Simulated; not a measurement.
# LaW6: a trial structure relaxed

The task: take a trial cell of LaW6 to zero force and stress.

Method: DFT PBE, scalar-relativistic, plane waves, PAW.

**1. The structure to begin with**

Symmetry: Pm-3m, No. 221, cubic system. The conventional cell has a = 5.059 Å, b = 5.059 Å, c = 5.059 Å, α = 90.00°, β = 90.00°, γ = 90.00°. La (site symmetry m-3m) is surrounded by 24 W at 3.73 Å. W (site symmetry 4mm) has 5 W at 2.09 to 2.10 Å as nearest neighbours.

Structure file:

```
La W
1.0
     5.05866    0.00000    0.00000
     0.00000    5.05866    0.00000
     0.00000    0.00000    5.05866
La W
1 6
Direct
  0.00000 0.00000 0.00000
  0.50000 0.50000 0.20700
  0.50000 0.50000 0.79300
  0.20700 0.50000 0.50000
  0.79300 0.50000 0.50000
  0.50000 0.20700 0.50000
  0.50000 0.79300 0.50000
```

Recipe of the guess: species swapped into a database cell of SrB6 (Pm-3m, No. 221), with La on the Sr sites and W on the B sites. Lengths come from tabulated atomic sizes and are only a guess.

**2. Probe: one point on a coarse mesh**

Input file input.yaml:

```yaml
crystal:
  lattice:
    - [5.05865998, 0.0, 0.0]
    - [0.0, 5.05865998, 0.0]
    - [0.0, 0.0, 5.05865998]
  atoms:
    - { symbol: La, position: [0.0, 0.0, 0.0] }
    - { symbol: W, position: [0.5, 0.5, 0.207] }
    - { symbol: W, position: [0.5, 0.5, 0.793] }
    - { symbol: W, position: [0.207, 0.5, 0.5] }
    - { symbol: W, position: [0.793, 0.5, 0.5] }
    - { symbol: W, position: [0.5, 0.207, 0.5] }
    - { symbol: W, position: [0.5, 0.793, 0.5] }
basis:
  ecutwfc: 420
kpoints:
  mp_grid: { grid: [4, 4, 4] }
hamiltonian:
  xc: pbe
scf:
  occupations: { method: gaussian, width: 0.1 }
  lower_state_search: "off"
output:
  forces: true
  stress: true
  eigenvalues: true
```

The run is started by

```console
dft run input.yaml --threads 1 --pin off --max-ram 2048MiB --backend cpu --events-out ev --progress --plain --runs-dir out
```

The program printed, cut to the lines that bear on the results:

```text
Warning: RAYON_NUM_THREADS=1 ignored (pool sized by the plan → 1); use --threads N
[...]
Pseudopotentials: kind: paw
Pseudopotential: La, paw, valence charge 11, recommended cutoff 420 eV (normal), La.paw
Pseudopotential: W, paw, valence charge 14, recommended cutoff 420 eV (normal), W.paw
Functional definition: PBE
[...]
Crystal: 7 atoms, lattice volume = 129.451 Å³
Basis set: ecut = 420 eV, 2517 PW (Γ), exchange–correlation on 72×72×72 points (8 copies of the dense FFT grid, shifted against one another)
Bands: 57, of which v1, the nominal top of the filled ones, is band 48 counted from 1 (47 counted from 0)
Symmetry: 48 space group operations
Space group: Pm-3m (ITA 221), of the structure as read, at distance tolerance 5.1e-5 Å
[...]
E sigma→0 (E₀):  -68509.386186 eV
Entropy (-TS):   -0.057302 eV (-8.186 meV/atom)
Fermi energy:    18.847248 eV
[...]
--- Forces (eV/Å), atoms counted from 1 ---
  atom   1  La    -0.00000000     0.00000000     0.00000000
  atom   2  W      0.00000000    -0.00000000   -27.02014165
  atom   3  W      0.00000000     0.00000000    27.02014165
  atom   4  W    -27.02014165    -0.00000000     0.00000000
  atom   5  W     27.02014165     0.00000000     0.00000000
  atom   6  W      0.00000000   -27.02014165     0.00000000
  atom   7  W     -0.00000000    27.02014165     0.00000000
[...]
--- Stress (GPa, compression-positive) ---
      173.324804       0.000000      -0.000000
        0.000000     173.324804       0.000000
        0.000000       0.000000     173.324804
  P = ⅓ Tr σ = 173.3248 GPa (1733.248 kbar)
--- Band table (eV; the first three rows and the last of 10) ---
[...]
```

It took 5.7 s on 1 thread of Arm Neoverse V1, shared host; peak memory 0.4 GiB.

From the probe: pressure 173.3 GPa, largest force 27.02 eV/Å, gap on this mesh none (metal). A cheap, loose relaxation comes first.

[end of part 1 of 3]
